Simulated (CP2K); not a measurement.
**GeSi2H5OF (SMILES [OH][GeH]1[SiH2][SiH]1F) at MNDO**

Aim: the vertical electron affinity of GeSi2H5OF at MNDO, from 2 runs. 

The calculation is run with CP2K 2026.2.

3 further runs of the same task are left out: 2 that didn't finish, 1 set aside as unsound or not needed.

## Step 1: The system as given

The species is GeSi2H5OF (10 atoms), meant as a singlet with charge 0. As SMILES, `[OH][GeH]1[SiH2][SiH]1F`. The shape comes from a force field and isn't a relaxed structure. This is one conformer, not always the lowest.

Bond lengths: O1–Ge2 1.739 Å, Ge2–Si3 2.329 Å, Ge2–Si4 2.335 Å, Si3–Si4 2.219 Å, Si4–F5 1.750 Å, O1–H6 1.061 Å, Ge2–H7 1.578 Å, Si3–H8 1.528 Å, Si3–H9 1.424 Å, Si4–H10 1.397 Å. Some angles: O1–Ge2–Si3 112.0°, O1–Ge2–Si4 115.3°, Si3–Ge2–Si4 56.8°, Ge2–Si3–Si4 61.7°, Ge2–Si4–Si3 61.5°, Ge2–Si4–F5 109.7°, Si3–Si4–F5 109.4°, O1–Ge2–H7 120.2°, Si3–Ge2–H7 120.9°, Si4–Ge2–H7 116.0°.

## Step 2: The energy at MNDO

Contents of molecule.xyz:

```xyz
10

O     -1.500700     0.435400     1.686500
Ge     0.121800     0.246800     1.089500
Si     0.278400    -1.466200    -0.480100
Si     0.393600     0.629900    -1.197700
F     -1.140000     1.088200    -1.904700
H     -1.734200     1.457000     1.521400
H      1.351300     0.620500     2.004600
H      1.668300    -2.101100    -0.459200
H     -0.948300    -2.171300    -0.640200
H      1.592900     1.209600    -1.617100
```

Contents of mol.inp:

```
&GLOBAL
  PROJECT mol
  RUN_TYPE ENERGY
  PRINT_LEVEL MEDIUM
&END GLOBAL

&FORCE_EVAL
  METHOD Quickstep
  &DFT
    CHARGE 0
    MULTIPLICITY 1
    &QS
      METHOD MNDO
      EPS_DEFAULT 1.0E-10
      &SE
        &COULOMB
          CUTOFF [angstrom] 50
          RC_RANGE [angstrom] 0
        &END COULOMB
        &EXCHANGE
          CUTOFF [angstrom] 50
          RC_RANGE [angstrom] 0
        &END EXCHANGE
      &END SE
    &END QS
    &POISSON
      PERIODIC NONE
      POISSON_SOLVER ANALYTIC
    &END POISSON
    &SCF
      SCF_GUESS ATOMIC
      EPS_SCF 1.0E-06
      MAX_SCF 50
      &OT ON
        MINIMIZER DIIS
        PRECONDITIONER FULL_ALL
      &END OT
      &OUTER_SCF
        EPS_SCF 1.0E-06
        MAX_SCF 10
      &END OUTER_SCF
    &END SCF
    &PRINT
      &MOMENTS
        PERIODIC F
        REFERENCE COM
        MAX_MOMENT 1
      &END MOMENTS
      &MO_CUBES
        NLUMO 5
        NHOMO -1
        WRITE_CUBE F
      &END MO_CUBES
      &HIRSHFELD OFF
      &END HIRSHFELD
    &END PRINT
  &END DFT
  &SUBSYS
    &CELL
      ABC [angstrom] 15.4 15.6 15.9
      PERIODIC NONE
    &END CELL
    &TOPOLOGY
      COORD_FILE_NAME molecule.xyz
      COORD_FILE_FORMAT XYZ
      &CENTER_COORDINATES
      &END CENTER_COORDINATES
    &END TOPOLOGY
  &END SUBSYS
&END FORCE_EVAL
```

Command:

```console
$ OMP_NUM_THREADS=1 cp2k.psmp -i mol.inp > mol.out 2>&1
```

Standard output:

```text
CP2K| version string:                                       CP2K version 2026.2
[...]
 GLOBAL| Method name                                                        CP2K
[...]
 GLOBAL| Run type                                                         ENERGY
[...]
                             - Atoms:                                         10
[...]
                             - Spherical basis functions:                     25
[...]
 Number of electrons:                                                         30
[...]
     1 OT DIIS     0.15E+00    0.0     0.34141507       -37.0136765696 -3.70E+01
[...]
     8 OT DIIS     0.15E+00    0.0     0.00000072       -41.3516420808 -3.78E-10
  *** SCF run converged in     8 steps ***
  Core-core repulsion energy [eV]:                           1836.48135815116575
  Core Hamiltonian energy [eV]:                             -1844.03300853960945
  Two-electron integral energy [eV]:                        -2235.36751074022368
  Electronic energy [eV]:                                   -2961.71676390972107
  Total energy [eV]:                                        -1125.23540575855554
  Atomic reference energy [eV]:                              1123.99166403845561
  Heat of formation [kcal/mol]:                               -28.68136769931368
[...]
 SE_DIPOLE| Moment [Debye]         -2.47420692      -0.75553609      -0.69896782
 SE_DIPOLE| Derivative [a.u.]       0.00000000       0.00000000       0.00000000
 *** WARNING in qs_scf_post_se.F:140 :: Printing of MO cube files not ***
 *** implemented for Semi-Empirical method.                           ***
 ENERGY| Total FORCE_EVAL ( QS ) energy [hartree]            -41.351642080762531
[...]
```

Wall time 0.55 s (1 thread of Arm Neoverse V2, shared host).

## Step 3: The doublet anion, same level

molecule.xyz is that of step 2.

Contents of mol.inp:

```
&GLOBAL
   PROJECT_NAME mol
   RUN_TYPE ENERGY
   PRINT_LEVEL MEDIUM
&END GLOBAL

&FORCE_EVAL
   METHOD Quickstep
   &DFT
      CHARGE -1
      MULTIPLICITY 2
      UKS T
      &QS
         METHOD MNDO
         EPS_DEFAULT 1.0E-10
         &SE
            &COULOMB
               CUTOFF [angstrom] 50
               RC_RANGE [angstrom] 0
            &END COULOMB
            &EXCHANGE
               CUTOFF [angstrom] 50
               RC_RANGE [angstrom] 0
            &END EXCHANGE
         &END SE
      &END QS
      &POISSON
         PERIODIC NONE
         POISSON_SOLVER ANALYTIC
      &END POISSON
      &SCF
         SCF_GUESS ATOMIC
         EPS_SCF 1.0E-06
         MAX_SCF 150
         ADDED_MOS 4
         &DIAGONALIZATION
            ALGORITHM STANDARD
         &END DIAGONALIZATION
         &MIXING
            METHOD DIRECT_P_MIXING
            ALPHA 0.4
         &END MIXING
      &END SCF
      &PRINT
         &MOMENTS
            PERIODIC F
            REFERENCE COM
            MAX_MOMENT 1
         &END MOMENTS
         &MO ON
            ENERGIES T
            OCCUPATION_NUMBERS T
            NDIGITS 6
            &EACH
               QS_SCF 0
            &END EACH
            ADD_LAST NUMERIC
         &END MO
         &HIRSHFELD OFF
         &END HIRSHFELD
      &END PRINT
   &END DFT
   &SUBSYS
      &CELL
         ABC [angstrom] 15.4 15.6 15.9
         PERIODIC NONE
      &END CELL
      &TOPOLOGY
         COORD_FILE_NAME molecule.xyz
         COORD_FILE_FORMAT XYZ
         &CENTER_COORDINATES
         &END CENTER_COORDINATES
      &END TOPOLOGY
   &END SUBSYS
&END FORCE_EVAL
```

Command:

```console
$ OMP_NUM_THREADS=1 cp2k.psmp -i mol.inp -o mol.out
```

Standard output:

```text
CP2K| version string:                                       CP2K version 2026.2
[...]
 GLOBAL| Method name                                                        CP2K
[...]
 GLOBAL| Run type                                                         ENERGY
[...]
                             - Atoms:                                         10
[...]
                             - Spherical basis functions:                     25
[...]
 Number of electrons:                                                         16
[...]
     1 P_Mix/Diag. 0.40E+00    0.0     0.41510435       -36.4152861568 -3.64E+01
[...]
    49 DIIS/Diag.  0.31E-06    0.0     0.00000083       -41.3911079830 -2.47E-12
  *** SCF run converged in    49 steps ***
  Core-core repulsion energy [eV]:                           1836.48135815116575
  Core Hamiltonian energy [eV]:                             -1869.20853181706457
  Two-electron integral energy [eV]:                        -2187.16430781680174
  Electronic energy [eV]:                                   -2962.79068572546521
  Total energy [eV]:                                        -1126.30932757429946
  Atomic reference energy [eV]:                              1123.99166403845561
  Heat of formation [kcal/mol]:                               -53.44659506114321
[...]
 SE_DIPOLE| Moment [Debye]         -0.97078541      -1.06382056      -2.03948988
 SE_DIPOLE| Derivative [a.u.]       0.00000000       0.00000000       0.00000000
 ENERGY| Total FORCE_EVAL ( QS ) energy [hartree]            -41.391107983026274
[...]
```

Wall time 0.3 s (1 thread of Arm Neoverse V2, shared host).

## Step 4: What came out

At MNDO:

```
                                         quantity           value
                  singlet GeSi2H5OF: total energy    -41.35164 Eh
                 singlet GeSi2H5OF: dipole moment          2.68 D
             singlet GeSi2H5OF: heat of formation  -28.7 kcal/mol
                      doublet anion: total energy    -41.39111 Eh
doublet anion: HOMO energy (highest over α and β)        -1.37 eV
 doublet anion: LUMO energy (lowest over α and β)         4.80 eV
                 doublet anion: heat of formation  -53.4 kcal/mol
vertical electron affinity (to the doublet anion)        1.074 eV
```

What this shows: At fixed nuclei the extra electron is bound by 1.07 eV (25 kcal/mol). A minimal valence basis can't be trusted even for the sign of an electron affinity.
